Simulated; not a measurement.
# GePtS3: a trial structure relaxed, part 3 of 4

Aim: relax GePtS3 from this start, hexagonal perovskite (2H) type (P6_3/mmc, No. 194), and see where it ends.

DFT PBE, scalar-relativistic, plane waves, PAW. The steps go on from the part before.

### Step 4. Full relaxation

Contents of input.yaml:

```yaml
crystal:
  lattice:
    - [5.7999504439, 0.0, 0.0]
    - [-2.8999752219, 5.0229044251, 0.0]
    - [0.0, 0.0, 6.4332346362]
  atoms:
    - { symbol: Ge, position: [0.0, 0.0, 0.5] }
    - { symbol: Ge, position: [0.0, 0.0, 0.0] }
    - { symbol: Pt, position: [0.3333333333, 0.6666666667, 0.75] }
    - { symbol: Pt, position: [0.6666666667, 0.3333333333, 0.25] }
    - { symbol: S, position: [0.1755741428, 0.3511482857, 0.25] }
    - { symbol: S, position: [0.8244258572, 0.1755741428, 0.75] }
    - { symbol: S, position: [0.8244258572, 0.6488517143, 0.75] }
    - { symbol: S, position: [0.1755741428, 0.8244258572, 0.25] }
    - { symbol: S, position: [0.6488517143, 0.8244258572, 0.25] }
    - { symbol: S, position: [0.3511482857, 0.1755741428, 0.75] }
basis:
  ecutwfc: 420
kpoints:
  mp_grid: { grid: [6, 6, 6] }
hamiltonian:
  xc: pbe
scf:
  occupations: { method: gaussian, width: 0.1 }
output:
  forces: true
  stress: true
  eigenvalues: true
relax:
  adjacent_minimum: "off"
  f_tol: 0.01
  max_steps: 80
  cell: { stress_tol: 0.05 }
```

Started as:

```sh
> dft run input.yaml --threads 1 --pin off --max-ram 2560MiB --backend cpu --events-out ev --progress --plain --runs-dir out
```

Standard output:

```text
Warning: RAYON_NUM_THREADS=1 ignored (pool sized by the plan → 1); use --threads N
Engine: dft, aarch64-unknown-linux-gnu
Pseudopotentials: kind: paw
Pseudopotential: Ge, paw, valence charge 14, recommended cutoff 420 eV (normal), Ge.paw
Pseudopotential: Pt, paw, valence charge 18, recommended cutoff 420 eV (normal), Pt.paw
Pseudopotential: S, paw, valence charge 6, recommended cutoff 420 eV (normal), S.paw
Functional definition: PBE
  parameter kappa = 0.804
  parameter beta = 0.06672455060314922
  exchange = pbe_x(kappa = kappa, mu = beta*pi^2/3)
  correlation = pbe_c(beta = beta)
Crystal: 10 atoms, lattice volume = 187.417 Å³
Basis set: ecut = 420 eV, 3693 PW (Γ), exchange–correlation on 80×80×90 points (8 copies of the dense FFT grid, shifted against one another)
Bands: 60, of which v1, the nominal top of the filled ones, is band 50 counted from 1 (49 counted from 0)
Symmetry: 24 space group operations
Space group: P63/mmc (ITA 194), of the structure as read, at distance tolerance 5.7e-5 Å
k-points: 28 of 216
Non-local potential: Ge, projectors of the file, l = 0: 2, l = 1: 2, l = 2: 3, l = 3: 1
Non-local potential: Pt, projectors of the file, l = 0: 3, l = 1: 2, l = 2: 2, l = 3: 1
Non-local potential: S, projectors of the file, l = 0: 2, l = 1: 2, l = 2: 2
PAW form: soft (Blöchl's): semilocal exchange-correlation on the pseudo side does not see the compensation charge
PAW one-centre angular grid: Ge, 590 points (default); XC on 64 Gauss nodes
PAW one-centre angular grid: Pt, 590 points (default); XC on 64 Gauss nodes
PAW one-centre angular grid: S, 110 points (default); XC on 64 Gauss nodes
Initial density: superposition of atomic densities (neutral atoms: chi_scale 0, normalization atom), corrected by the library's trained network
Initial wavefunctions: pseudopotential atomic-orbital guess
Functional: x = pbe(κ = 0.804, μ = 0.2195149727645171), c = pbe(β = 0.06672455060314922)
SCF iter   1: F=—  HF=-39042.599743 eV  |F-HF|=—  |Δ(HF+E_count)|=         —  Δρ=7.10e-3  dr2=6.81e-2  ethr=1.77e-3  ⟨swp⟩=6.4  Hψ=6205  notcnv=0
preconditioner: auto → Kerker (q_TF=auto, 2.457 Å⁻¹)  [metal: Δε(μ)=0.024 eV  Ē_g=7.622 eV  σ=0.100 eV  W_gap=0.13  n_scr=52 (ndim 8)  ℏωp=21.7 eV  f_vac=0.000  D(μ)=5.89/eV (n_scr^D=52)]
SCF iter   2: F=—  HF=-39042.584434 eV  |F-HF|=—  |Δ(HF+E_count)|=   1.53e-2  Δρ=3.70e-3  dr2=2.44e-2  ethr=6.81e-5  ⟨swp⟩=1.0  Hψ=1933  notcnv=0
SCF iter   3: F=—  HF=-39042.577437 eV  |F-HF|=—  |Δ(HF+E_count)|=   7.00e-3  Δρ=5.63e-4  dr2=9.70e-4  ethr=2.44e-5  ⟨swp⟩=2.1  Hψ=2334  notcnv=0
SCF iter   4: F=—  HF=-39042.577259 eV  |F-HF|=—  |Δ(HF+E_count)|=   1.77e-4  Δρ=2.49e-4  dr2=1.42e-4  ethr=9.70e-7  ⟨swp⟩=2.0  Hψ=2634  notcnv=0
SCF iter   5: F=—  HF=-39042.577197 eV  |F-HF|=—  |Δ(HF+E_count)|=   6.25e-5  Δρ=1.10e-4  dr2=3.30e-5  ethr=1.42e-7  ⟨swp⟩=2.0  Hψ=2134  notcnv=0
SCF iter   6: F=—  HF=-39042.577081 eV  |F-HF|=—  |Δ(HF+E_count)|=   1.15e-4  Δρ=3.36e-5  dr2=3.73e-6  ethr=3.30e-8  ⟨swp⟩=3.0  Hψ=2945  notcnv=0
SCF iter   7: F=—  HF=-39042.577082 eV  |F-HF|=—  |Δ(HF+E_count)|=   8.36e-7  Δρ=9.94e-6  dr2=3.13e-7  ethr=3.73e-9  ⟨swp⟩=2.0  Hψ=2224  notcnv=0
SCF iter   8: F=-39042.577082 eV  HF=-39042.577082 eV  |F-HF|=1.94e-9  |Δ(HF+E_count)|=   3.63e-8  Δρ=2.43e-6  dr2=1.53e-8  ethr=1.00e-10  ⟨swp⟩=8.6  Hψ=6462  notcnv=0
SCF 1 converged in 8 iterations: F = -39042.577082 eV  dr2 = 1.53e-8
relax step   1: F+E_penalty+E_count = -39042.57708215 eV  Δ(F+E_penalty+E_count) = +0.000e0 eV  max|allowed force component| = 1.674e-1 eV/Å  Δτ_max = 0.0000 Å  P = -0.179 GPa  Ω = 187.417 Å³  (8 SCF iters, dr2 threshold 1.00e-7 eV, accepted)
Crystal: 10 atoms, lattice volume = 185.730 Å³
Basis set: ecut = 420 eV, 3633 PW (Γ), exchange–correlation on 80×80×90 points (8 copies of the dense FFT grid, shifted against one another)
Initial density: handed on by an earlier stage of this run
Initial wavefunctions: those handed on with the density
iter 1 solved again at ethr=2.89e-6 eV; its pass at ethr=3.10e-3 eV (dr2=2.89e-3 eV) is discarded
SCF iter   1: F=—  HF=-39042.586118 eV  |F-HF|=—  |Δ(HF+E_count)|=         —  Δρ=1.14e-3  dr2=2.84e-3  ethr=2.89e-6  ⟨swp⟩=2.0  Hψ=7096  notcnv=0
preconditioner: auto → Kerker (q_TF=auto, 2.461 Å⁻¹)  [metal: Δε(μ)=0.005 eV  Ē_g=7.648 eV  σ=0.100 eV  W_gap=0.03  n_scr=52 (ndim 8)  ℏωp=21.8 eV  f_vac=0.000  D(μ)=6.26/eV (n_scr^D=52)]
SCF iter   2: F=—  HF=-39042.585606 eV  |F-HF|=—  |Δ(HF+E_count)|=   5.11e-4  Δρ=6.25e-4  dr2=8.79e-4  ethr=2.84e-6  ⟨swp⟩=1.1  Hψ=1695  notcnv=0
SCF iter   3: F=—  HF=-39042.585290 eV  |F-HF|=—  |Δ(HF+E_count)|=   3.16e-4  Δρ=1.37e-4  dr2=6.14e-5  ethr=8.79e-7  ⟨swp⟩=2.1  Hψ=2511  notcnv=0
SCF iter   4: F=—  HF=-39042.585269 eV  |F-HF|=—  |Δ(HF+E_count)|=   2.08e-5  Δρ=6.58e-5  dr2=1.14e-5  ethr=6.14e-8  ⟨swp⟩=2.0  Hψ=2735  notcnv=0
iter 5 did not close the SCF: its close was put off for the readings that it lacked (scf_convergence_deferred on its scf_iter line)
SCF iter   5: F=-39042.585269 eV  HF=-39042.585269 eV  |F-HF|=1.81e-7  |Δ(HF+E_count)|=   2.19e-7  Δρ=2.45e-5  dr2=8.61e-7  ethr=1.14e-8  ⟨swp⟩=2.0  Hψ=2754  notcnv=0
SCF iter   6: F=-39042.585269 eV  HF=-39042.585269 eV  |F-HF|=2.80e-8  |Δ(HF+E_count)|=   2.77e-7  Δρ=5.17e-6  dr2=4.74e-8  ethr=8.61e-10  ⟨swp⟩=2.5  Hψ=6028  notcnv=0
SCF 2 converged in 6 iterations: F = -39042.585269 eV  dr2 = 4.74e-8
relax step   2: F+E_penalty+E_count = -39042.58526949 eV  Δ(F+E_penalty+E_count) = -8.187e-3 eV  max|allowed force component| = 1.899e-2 eV/Å  Δτ_max = 0.0145 Å  P = +0.108 GPa  Ω = 185.730 Å³  energy of the carried Pulay correction = +2.689e-4 eV  (6 SCF iters, dr2 threshold 1.00e-6 eV, accepted)
Crystal: 10 atoms, lattice volume = 185.816 Å³
Basis set: ecut = 420 eV, 3669 PW (Γ), exchange–correlation on 80×80×90 points (8 copies of the dense FFT grid, shifted against one another)
iter 1 solved again at ethr=2.63e-6 eV; its pass at ethr=3.10e-3 eV (dr2=2.63e-3 eV) is discarded
SCF iter   1: F=—  HF=-39042.588029 eV  |F-HF|=—  |Δ(HF+E_count)|=         —  Δρ=7.87e-4  dr2=2.60e-3  ethr=2.63e-6  ⟨swp⟩=2.2  Hψ=6940  notcnv=0
preconditioner: auto → Kerker (q_TF=auto, 2.461 Å⁻¹)  [metal: Δε(μ)=0.010 eV  Ē_g=7.646 eV  σ=0.100 eV  W_gap=0.06  n_scr=52 (ndim 8)  ℏωp=21.8 eV  f_vac=0.000  D(μ)=6.23/eV (n_scr^D=52)]
SCF iter   2: F=—  HF=-39042.587809 eV  |F-HF|=—  |Δ(HF+E_count)|=   2.21e-4  Δρ=3.67e-4  dr2=6.80e-4  ethr=2.60e-6  ⟨swp⟩=1.0  Hψ=1680  notcnv=0
SCF iter   3: F=—  HF=-39042.587627 eV  |F-HF|=—  |Δ(HF+E_count)|=   1.82e-4  Δρ=8.93e-5  dr2=4.49e-5  ethr=6.80e-7  ⟨swp⟩=1.0  Hψ=1680  notcnv=0
SCF iter   4: F=—  HF=-39042.587618 eV  |F-HF|=—  |Δ(HF+E_count)|=   8.32e-6  Δρ=2.40e-5  dr2=1.02e-6  ethr=4.49e-8  ⟨swp⟩=2.4  Hψ=2289  notcnv=0
iter 5 did not close the SCF: its close was put off for the readings that it lacked (scf_convergence_deferred on its scf_iter line)
SCF iter   5: F=-39042.587618 eV  HF=-39042.587618 eV  |F-HF|=3.24e-7  |Δ(HF+E_count)|=   1.27e-7  Δρ=9.74e-6  dr2=1.86e-7  ethr=1.02e-9  ⟨swp⟩=2.2  Hψ=2960  notcnv=0
SCF iter   6: F=-39042.587618 eV  HF=-39042.587618 eV  |F-HF|=8.56e-9  |Δ(HF+E_count)|=   1.16e-7  Δρ=3.79e-6  dr2=2.33e-8  ethr=1.86e-10  ⟨swp⟩=2.2  Hψ=5696  notcnv=0
SCF 3 converged in 6 iterations: F = -39042.587618 eV  dr2 = 2.33e-8
relax step   3: F+E_penalty+E_count = -39042.58761816 eV  Δ(F+E_penalty+E_count) = -2.349e-3 eV  max|allowed force component| = 9.061e-3 eV/Å  Δτ_max = 0.0020 Å  P = +0.067 GPa  Ω = 185.816 Å³  energy of the carried Pulay correction = +2.552e-4 eV  (6 SCF iters, dr2 threshold 8.78e-7 eV, accepted)
Crystal: 10 atoms, lattice volume = 186.026 Å³
iter 1 solved again at ethr=6.42e-7 eV; its pass at ethr=3.10e-3 eV (dr2=6.42e-4 eV) is discarded
SCF iter   1: F=—  HF=-39042.588001 eV  |F-HF|=—  |Δ(HF+E_count)|=         —  Δρ=3.94e-4  dr2=6.54e-4  ethr=6.42e-7  ⟨swp⟩=2.0  Hψ=6904  notcnv=0
preconditioner: auto → Kerker (q_TF=auto, 2.460 Å⁻¹)  [metal: Δε(μ)=0.012 eV  Ē_g=7.637 eV  σ=0.100 eV  W_gap=0.07  n_scr=52 (ndim 8)  ℏωp=21.8 eV  f_vac=0.000  D(μ)=6.20/eV (n_scr^D=52)]
SCF iter   2: F=—  HF=-39042.587944 eV  |F-HF|=—  |Δ(HF+E_count)|=   5.72e-5  Δρ=1.77e-4  dr2=1.63e-4  ethr=6.42e-7  ⟨swp⟩=1.0  Hψ=1680  notcnv=0
SCF iter   3: F=—  HF=-39042.587925 eV  |F-HF|=—  |Δ(HF+E_count)|=   1.96e-5  Δρ=4.48e-5  dr2=1.16e-5  ethr=1.63e-7  ⟨swp⟩=1.0  Hψ=1680  notcnv=0
SCF iter   4: F=—  HF=-39042.587824 eV  |F-HF|=—  |Δ(HF+E_count)|=   1.00e-4  Δρ=1.44e-5  dr2=3.53e-7  ethr=1.16e-8  ⟨swp⟩=2.5  Hψ=2773  notcnv=0
iter 5 did not close the SCF: its close was put off for the readings that it lacked (scf_convergence_deferred on its scf_iter line)
SCF iter   5: F=-39042.587824 eV  HF=-39042.587824 eV  |F-HF|=4.19e-8  |Δ(HF+E_count)|=   1.75e-7  Δρ=6.23e-6  dr2=8.99e-8  ethr=3.53e-10  ⟨swp⟩=2.0  Hψ=2492  notcnv=0
SCF iter   6: F=-39042.587824 eV  HF=-39042.587824 eV  |F-HF|=3.51e-9  |Δ(HF+E_count)|=   5.78e-9  Δρ=2.24e-6  dr2=1.05e-8  ethr=8.99e-11  ⟨swp⟩=2.5  Hψ=6021  notcnv=0
SCF 4 converged in 6 iterations: F = -39042.587824 eV  dr2 = 1.05e-8
relax step   4: F+E_penalty+E_count = -39042.58782425 eV  Δ(F+E_penalty+E_count) = -2.061e-4 eV  max|allowed force component| = 3.210e-3 eV/Å  Δτ_max = 0.0010 Å  P = -0.029 GPa  Ω = 186.026 Å³  energy of the carried Pulay correction = +2.217e-4 eV  (6 SCF iters, dr2 threshold 1.01e-7 eV, accepted)
Initial wavefunctions: pseudopotential atomic-orbital guess (no wavefunctions were taken with the density)
iter 1 solved again at ethr=2.99e-7 eV; its pass at ethr=3.10e-3 eV (dr2=2.99e-4 eV) is discarded
SCF iter   1: F=—  HF=-39042.587670 eV  |F-HF|=—  |Δ(HF+E_count)|=         —  Δρ=1.68e-5  dr2=7.94e-8  ethr=2.99e-7  ⟨swp⟩=3.0  Hψ=9903  notcnv=0
eigensolver tolerance schedule: the retry pair's looser diagonalisation over-reported the residual by 3762.81 of it (diagonalisation noise at 0.57 of the residual, at the tolerance the schedule requests for it); recorded, not acted on — ethr = c·dr2/N_el stays at c = 1.0e-1
preconditioner: auto → Kerker (q_TF=auto, 2.460 Å⁻¹)  [metal: Δε(μ)=0.012 eV  Ē_g=7.637 eV  σ=0.100 eV  W_gap=0.07  n_scr=52 (ndim 8)  ℏωp=21.8 eV  f_vac=0.000  D(μ)=6.18/eV (n_scr^D=52)]
SCF iter   2: F=—  HF=-39042.587568 eV  |F-HF|=—  |Δ(HF+E_count)|=   1.02e-4  Δρ=8.72e-6  dr2=2.38e-8  ethr=7.94e-11  ⟨swp⟩=2.7  Hψ=3334  notcnv=0
SCF iter   3: F=—  HF=-39042.587568 eV  |F-HF|=—  |Δ(HF+E_count)|=   4.58e-7  Δρ=1.81e-6  dr2=2.90e-9  ethr=2.38e-11  ⟨swp⟩=2.0  Hψ=3043  notcnv=0
SCF iter   4: F=—  HF=-39042.587568 eV  |F-HF|=—  |Δ(HF+E_count)|=   1.59e-8  Δρ=5.37e-7  dr2=9.05e-10  ethr=2.90e-12  ⟨swp⟩=2.5  Hψ=3120  notcnv=0
SCF iter   5: F=—  HF=-39042.587568 eV  |F-HF|=—  |Δ(HF+E_count)|=  4.22e-10  Δρ=2.14e-7  dr2=1.43e-10  ethr=1.00e-12  ⟨swp⟩=2.1  Hψ=2675  notcnv=0
SCF iter   6: F=-39042.587568 eV  HF=-39042.587568 eV  |F-HF|=0.00e0  |Δ(HF+E_count)|=  1.02e-10  Δρ=5.08e-8  dr2=7.41e-12  ethr=1.00e-12  ⟨swp⟩=4.6  Hψ=5524  notcnv=0
SCF 5 converged in 6 iterations: F = -39042.587568 eV  dr2 = 7.41e-12
relax step   5: F+E_penalty+E_count = -39042.58756798 eV  Δ(F+E_penalty+E_count) = +2.563e-4 eV  max|allowed force component| = 3.205e-3 eV/Å  Δτ_max = 0.0000 Å  P = -0.029 GPa  Ω = 186.026 Å³  stress off target by 3.16e-2 GPa  SCF on the basis re-selected at this cell (its energy is not comparable with the rows above)  (6 SCF iters)
basis re-selected at this cell: Δ(F+E_penalty+E_count) = +2.563e-4 eV, ΔP = +0.000 GPa vs the last step (what re-selecting the basis moved, of the pressure what is left beyond the Pulay correction that the steps carried, after the strain that the cell walked since its last selection, with what the two solves' SCF thresholds leave and, on support functions, any second-order correction that the steps lacked; it is no measure of the basis error at this ecutwfc). This SCF's stress stands 3.16e-2 GPa from its target on what of the cell is left free (relax.cell.stress_tol is 5.00e-2 GPa) and its largest allowed force component is 3.20e-3 eV/Å (relax.f_tol is 1.00e-2 eV/Å): within both
SCF converged after 6 iterations
Free energy (F): -39042.587568 eV
Harris-Foulkes:  -39042.587568 eV  (|F-HF|=0.00e0)
Internal energy: -39042.556687 eV  (E = F + TS)
E sigma→0 (E₀):  -39042.572127 eV
Entropy (-TS):   -0.030881 eV (-3.088 meV/atom)
Fermi energy:    9.865375 eV
--- Per-component energies (eV) ---
  E_band       = -843.090666
  E_kinetic    = 2130.819528
  E_local      = -10378.536580  (includes V_loc(G=0)·N_el)
  E_nonlocal   = 1420.013470
  E_hartree    = 4235.305822
  E_xc         = -1249.117670
  E_vxc        = -1248.715492  (∫ρ·V_xc dr)
  E_paw        = -26552.797735  (= ΣΔE_a)
  E_vpaw       = -1237.284364  (= ΣTr[D̂ρ^β])
  E_aug_tail   = 0.001103  (compensation charges beyond the density's cutoff)
  E_ewald      = -8648.244625
  E_smearing   = -0.030881  (= −TS)
  E_closure    = -0.000000  (closes the sum)
  Σ components = -39042.587568   (vs F -39042.587568, Δ=0.00e0)
--- Forces (eV/Å), atoms counted from 1 ---
  atom   1  Ge    -0.00000000     0.00000000     0.00000000
  atom   2  Ge     0.00000000    -0.00000000    -0.00000000
  atom   3  Pt     0.00000000    -0.00000000    -0.00000000
  atom   4  Pt    -0.00000000     0.00000000     0.00000000
  atom   5  S     -0.00000000    -0.00320465    -0.00000000
  atom   6  S      0.00277531    -0.00160233    -0.00000000
  atom   7  S      0.00000000     0.00320465     0.00000000
  atom   8  S     -0.00277531     0.00160233     0.00000000
  atom   9  S      0.00277531     0.00160233     0.00000000
  atom  10  S     -0.00277531    -0.00160233    -0.00000000
  max |Σ_I F_I| component: 4.36e-17 eV/Å
--- Stress (GPa, compression-positive) ---
       -0.031560       0.000000      -0.000000
        0.000000      -0.031560      -0.000000
       -0.000000      -0.000000      -0.023907
  P = ⅓ Tr σ = -0.0290 GPa (-0.290 kbar)
--- Band table (eV; the first three rows and the last of 28) ---
  k-point 0: bands = ["-87.1274", "-87.1274", "-41.5839", "-41.5839", "-41.5838", "-41.5838", "-40.9910", "-40.9907", "-15.1872", "-15.1872", "-15.1597", "-15.1597", "-15.1561", "-15.1394", "-15.1394", "-15.1276", "-15.1276", "-15.0941", "-6.0478", "-4.7390", "-2.7829", "-2.7829", "-2.1408", "-2.1408", "0.1770", "0.6251", "2.2857", "4.8560", "4.8560", "4.8868", "4.8868", "5.1813", "5.1813", "6.4204", "7.4029", "7.4029", "8.1327", "8.1327", "8.1538", "8.2416", "8.2416", "8.5829", "8.6464", "8.7721", "8.7721", "8.9878", "8.9878", "9.2768", "9.3096", "9.6553", "10.0898", "10.0898", "10.1421", "10.5987", "10.6498", "10.6498", "12.7950", "14.6210", "14.6210", "15.2348"]
  k-point 1: bands = ["-87.1274", "-87.1274", "-41.5839", "-41.5839", "-41.5838", "-41.5838", "-40.9910", "-40.9907", "-15.1851", "-15.1851", "-15.1612", "-15.1612", "-15.1519", "-15.1388", "-15.1388", "-15.1287", "-15.1287", "-15.0982", "-5.9821", "-4.8621", "-2.7439", "-2.7439", "-2.1885", "-2.1885", "0.3061", "0.6433", "2.4066", "4.6384", "4.6384", "4.7778", "4.7778", "5.6288", "5.6288", "5.8097", "7.5164", "7.5164", "8.1396", "8.1396", "8.2069", "8.2372", "8.2372", "8.3170", "8.6582", "8.7354", "8.7354", "8.7783", "8.7783", "9.3090", "9.6850", "9.9218", "10.1062", "10.1111", "10.1111", "10.5148", "10.6040", "10.6040", "13.4217", "14.5104", "14.5104", "15.1448"]
  k-point 2: bands = ["-87.1274", "-87.1274", "-41.5839", "-41.5839", "-41.5838", "-41.5838", "-40.9909", "-40.9908", "-15.1795", "-15.1795", "-15.1656", "-15.1656", "-15.1405", "-15.1372", "-15.1372", "-15.1316", "-15.1316", "-15.1095", "-5.7920", "-5.1594", "-2.6348", "-2.6348", "-2.3149", "-2.3149", "0.5441", "0.6789", "2.8366", "4.4783", "4.4783", "4.6145", "4.6145", "4.7078", "6.3480", "6.3480", "7.6401", "7.6401", "7.9787", "8.1582", "8.1582", "8.2291", "8.2291", "8.3570", "8.3570", "8.4060", "8.6170", "8.6170", "8.6278", "8.7577", "9.7681", "10.0108", "10.1819", "10.1819", "10.4762", "10.4762", "10.9497", "11.2469", "14.2538", "14.3912", "14.3912", "14.7383"]
  k-point 27: bands = ["-87.1274", "-87.1274", "-41.5838", "-41.5838", "-41.5838", "-41.5838", "-40.9909", "-40.9909", "-15.1725", "-15.1725", "-15.1723", "-15.1723", "-15.1347", "-15.1347", "-15.1347", "-15.1347", "-15.1250", "-15.1250", "-4.7474", "-4.7474", "-3.9595", "-3.9595", "-2.6004", "-2.6004", "2.2306", "2.2306", "4.2893", "4.2893", "4.3689", "4.3689", "4.7727", "4.7727", "5.8007", "5.8007", "6.7026", "6.7026", "6.7708", "6.7708", "7.0916", "7.0916", "8.3095", "8.3095", "8.6809", "8.6809", "8.7549", "8.7549", "9.6107", "9.6107", "9.9096", "9.9096", "10.0561", "10.0561", "11.7384", "11.7384", "12.5629", "12.5629", "13.3793", "13.3793", "14.6216", "14.6216"]
--- Relaxed structure (4 steps of the walk, 4 accepted, 1 SCFs on fresh bases) ---
  F+E_penalty+E_count = -39042.58756798 eV   max|allowed force component| = 3.205e-3 eV/Å   (the final SCF, on the basis selected at the relaxed cell)
  cell:  # Å, volume = 186.0256 Å³
    - [5.772172355319181, -2.8729243457973315e-11, -2.829437672016949e-19]
    - [-2.88608617763471, 4.998847894743032, 1.414718835996257e-19]
    - [-3.138377923857535e-19, -2.74239088051988e-33, 6.4470849577174]
  atoms:
    - { symbol: Ge, position: [-1.7634805055446165e-20, -5.39629107347564e-20, 0.5] }
    - { symbol: Ge, position: [-1.763480505544618e-20, -5.396291073475631e-20, -2.411737243797767e-35] }
    - { symbol: Pt, position: [0.33333333333333337, 0.6666666666666666, 0.7500000000000001] }
    - { symbol: Pt, position: [0.6666666666666667, 0.33333333333333326, 0.25] }
    - { symbol: S, position: [0.1773123892335814, 0.3546247784671628, 0.25] }
    - { symbol: S, position: [0.8226876107664187, 0.17731238923358134, 0.7500000000000001] }
    - { symbol: S, position: [0.8226876107664186, 0.645375221532837, 0.7500000000000001] }
    - { symbol: S, position: [0.17731238923358145, 0.8226876107664186, 0.25] }
    - { symbol: S, position: [0.6453752215328372, 0.8226876107664185, 0.25] }
    - { symbol: S, position: [0.3546247784671628, 0.17731238923358134, 0.7500000000000001] }
```

It took 100 s on 1 thread of Arm Neoverse V1, shared host; peak memory 0.57 GiB.

Relaxation path:

| step | energy from step 1 (eV/cell) | largest force component (eV/Å) | pressure (GPa) | volume (Å³) |
| --- | --- | --- | --- | --- |
| 1 | 0.0000 | 0.1674 | -0.18 | 187.42 |
| 2 | -0.0082 | 0.0190 | 0.11 | 185.73 |
| 3 | -0.0105 | 0.0091 | 0.07 | 185.82 |
| 4 | -0.0107 | 0.0032 | -0.03 | 186.03 |
| 5 | -0.0105 | 0.0032 | -0.03 | 186.03 |

Step 1 is the start. Step 5 repeats the geometry before it on a plane-wave basis chosen anew for that cell, so its energy need not be comparable with the rows above.

|  | before | after | change |
| --- | --- | --- | --- |
| a (Å) | 5.800 | 5.772 | -0.5 % |
| b (Å) | 5.800 | 5.772 | -0.5 % |
| c (Å) | 6.433 | 6.447 | +0.2 % |
| volume (Å³/atom) | 18.74 | 18.60 | -0.7 % |
| shortest distance (Å) | 2.387 | 2.396 | +0.4 % |
| space group (0.01 Å) | P6_3/mmc | P6_3/mmc | same |

Forces and stress were held to the start's 24 operations: a distortion of lower symmetry was not tested.

[end of part 3 of 4]
